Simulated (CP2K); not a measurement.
# C2H6BBr (BMe2Br): a first try and a second

Aim: a single-point energy of C2H6BBr (BMe2Br) at GFN2-xTB.

Program for the calculation: CP2K 2026.2.

2 further runs of the same task are left out: 1 that didn't finish, 1 set aside as unsound or not needed.

### Step 1. Starting point

C2H6BBr: 10 atoms, total charge 0, spin state singlet. As SMILES, `CB(C)Br`. The shape is that of a GFN2-xTB optimisation.

Bond lengths: B1–C2 1.577 Å, B1–C6 1.577 Å, B1–Br10 1.884 Å, C2–H3 1.091 Å, C2–H4 1.091 Å, C2–H5 1.088 Å, C6–H7 1.091 Å, C6–H8 1.090 Å, C6–H9 1.089 Å. Some angles: C2–B1–C6 121.2°, C2–B1–Br10 119.4°, C6–B1–Br10 119.4°, B1–C2–H3 110.9°, B1–C2–H4 111.3°, B1–C2–H5 114.0°, B1–C6–H7 110.5°, B1–C6–H8 111.6°, B1–C6–H9 113.9°, H3–C2–H4 105.3°.

### Step 2. Try one

Input file molecule.inp:

```
&GLOBAL
  PROJECT molecule
  RUN_TYPE SCF
  PRINT_LEVEL MEDIUM
&END GLOBAL

&FORCE_EVAL
  METHOD QS
  &DFT
    CHARGE 0
    MULTIPLICITY 1
    ! Quickstep
    &QS
      METHOD XTB
      EPS_DEFAULT 1.0E-10
      &XTB
        GFN_TYPE TBLITE
        &TBLITE
          METHOD GFN2
        &END TBLITE
        CHECK_ATOMIC_CHARGES F
      &END XTB
    &END QS
    &POISSON
      PERIODIC NONE
      POISSON_SOLVER ANALYTIC
    &END POISSON
    &SCF
      SCF_GUESS ATOMIC
      EPS_SCF 1.0E-06
      MAX_SCF 150
      ADDED_MOS 2
      &DIAGONALIZATION
        ALGORITHM STANDARD
      &END DIAGONALIZATION
      &MIXING
        METHOD DIRECT_P_MIXING
        ALPHA 0.4
      &END MIXING
    &END SCF
    ! extra output
    &PRINT
      &MOMENTS
        PERIODIC F
        REFERENCE COM
        MAX_MOMENT 1
      &END MOMENTS
      &MO ON
        ENERGIES T
        OCCUPATION_NUMBERS T
        NDIGITS 6
        &EACH
          QS_SCF 0
        &END EACH
        ADD_LAST NUMERIC
      &END MO
      &HIRSHFELD OFF
      &END HIRSHFELD
    &END PRINT
  &END DFT
  &SUBSYS
    &CELL
      ABC [angstrom] 19.9 19.6 17.8
      PERIODIC NONE
    &END CELL
    &COORD
      UNIT bohr
      B     -0.5363043    -0.9189927     0.0006425
      C      2.4426978    -0.9647619    -0.0032314
      H      3.1925411    -0.0785370     1.7001488
      H      3.2052401     0.1356067    -1.5707781
      H      3.2500833    -2.8529762    -0.1189961
      C     -2.0404507     1.6532836     0.0164784
      H     -1.7011881     2.7001352    -1.7274742
      H     -1.4054271     2.8938321     1.5338340
      H     -4.0767629     1.4267432     0.2041849
      Br    -2.3304103    -3.9943141    -0.0348088
    &END COORD
    &TOPOLOGY
      &CENTER_COORDINATES
      &END CENTER_COORDINATES
    &END TOPOLOGY
  &END SUBSYS
&END FORCE_EVAL
```

Run with:

```bash
OMP_NUM_THREADS=1 cp2k.psmp molecule.inp > molecule.out
```

The log of the run:

```text
*******************************************************************************
 *   ___                                                                       *
 *  /   \                                                                      *
 * [ABORT]                                                                     *
 *  \___/                    invalid value for enumeration:SCF                 *
 *    |                                                                        *
 *  O/|                                                                        *
 * /| |                                                                        *
 * / \                                     input/input_enumeration_types.F:215 *
 *******************************************************************************

 ===== Routine Calling Stack =====

            4 val_create_parsing
            3 section_vals_parse
            2 section_vals_parse
            1 read_input

Program received signal SIGABRT: Process abort signal.

Backtrace for this error:
#0  0x4be89c8ff957 in ???
#1  0x4be8bd1b4cac in __pthread_kill_implementation
#2  0x4be8bd15bfb7 in raise
#3  0x4be8bd145d37 in abort
#4  0x4be89cfd2d83 in ???
#5  0x4be89cfd4297 in ???
#6  0x4be89cfd4497 in ???
#7  0x4be89d13226f in ???
#8  0x4be89d14183b in ???
#9  0x4be89d14367b in ???
#10  0x4be89d1438f7 in ???
#11  0x4be89ca19807 in ???
#12  0x4be89d284e8b in ???
#13  0x4be89d289d0b in ???
#14  0x4be89c9a0db3 in ???
#15  0x4be89c99ef13 in ???
#16  0x4be8bd146573 in __libc_start_call_main
#17  0x4be8bd146657 in __libc_start_main_impl
#18  0x4be89c99f06f in ???
#19  0xffffffffffffffff in ???
```

Wall time 0.34 s (1 thread of Arm Neoverse N1, shared host); peak memory 0.13 GiB.

### Step 3. Diagnosis

The program refused the input.

The telling line is `\___/                    invalid value for enumeration:SCF`. The fault: unknown run type.

### Step 4. Second attempt

Input file calc.inp:

```
&GLOBAL
  PROJECT_NAME calc
  RUN_TYPE ENERGY
  PRINT_LEVEL MEDIUM
&END

&FORCE_EVAL
  METHOD Quickstep
  &DFT
    &QS
      METHOD XTB
      EPS_DEFAULT 1.0E-10
      &XTB
        GFN_TYPE TBLITE
        &TBLITE
          METHOD GFN2
        &END
        CHECK_ATOMIC_CHARGES F
      &END
    &END
    ! isolated system
    &POISSON
      PERIODIC NONE
      POISSON_SOLVER ANALYTIC
    &END
    ! SCF settings
    &SCF
      SCF_GUESS ATOMIC
      EPS_SCF 1.0E-06
      MAX_SCF 150
      ADDED_MOS 2
      &DIAGONALIZATION
        ALGORITHM STANDARD
      &END
      &MIXING
        METHOD DIRECT_P_MIXING
        ALPHA 0.4
      &END
    &END
    ! extra output
    &PRINT
      &MOMENTS
        PERIODIC F
        REFERENCE COM
        MAX_MOMENT 1
      &END
      &MO ON
        ENERGIES T
        OCCUPATION_NUMBERS T
        NDIGITS 6
        &EACH
          QS_SCF 0
        &END
        ADD_LAST NUMERIC
      &END
      &HIRSHFELD OFF
      &END
    &END
  &END
  ! structure
  &SUBSYS
    ! vacuum box
    &CELL
      ABC 19.9 19.6 17.8
      PERIODIC NONE
    &END
    &COORD
      UNIT bohr
      B     -0.5363043    -0.9189927     0.0006425
      C      2.4426978    -0.9647619    -0.0032314
      H      3.1925411    -0.0785370     1.7001488
      H      3.2052401     0.1356067    -1.5707781
      H      3.2500833    -2.8529762    -0.1189961
      C     -2.0404507     1.6532836     0.0164784
      H     -1.7011881     2.7001352    -1.7274742
      H     -1.4054271     2.8938321     1.5338340
      H     -4.0767629     1.4267432     0.2041849
      Br    -2.3304103    -3.9943141    -0.0348088
    &END
    &TOPOLOGY
      &CENTER_COORDINATES
      &END
    &END
  &END
&END
```

Run with:

```bash
OMP_NUM_THREADS=1 cp2k.psmp -i calc.inp > calc.out 2>&1
```

The log of the run:

```text
CP2K| version string:                                       CP2K version 2026.2
[...]
 GLOBAL| Method name                                                        CP2K
[...]
 GLOBAL| Run type                                                         ENERGY
[...]
                             - Atoms:                                         10
[...]
                             - Spherical basis functions:                     27
[...]
 Number of electrons:                                                         24
[...]
  *** SCF run converged in    17 steps ***
[...]
  Fermi energy:                                                -0.28790602375868
[...]
 TB_DIPOLE| Moment [Debye]          0.94721065       1.62606721       0.00432418
 TB_DIPOLE| Derivative [a.u.]       0.00000000       0.00000000       0.00000000
[...]
 ENERGY| Total FORCE_EVAL ( QS ) energy [hartree]            -12.684767183990923
[...]
```

Wall time 0.45 s (1 thread of Arm Neoverse N1, shared host); peak memory 0.14 GiB.

### Step 5. Outcome

At GFN2-xTB:

| quantity | value |
| --- | --- |
| total energy | -12.68477 Eh |
| dipole moment (from atomic charges alone) | 1.88 D |
| HOMO energy | -10.95 eV |
| LUMO energy | -6.94 eV |
| HOMO–LUMO gap | 4.02 eV |

What this shows: The dipole comes from point charges on the atoms alone, without atomic dipoles, so it is partial.
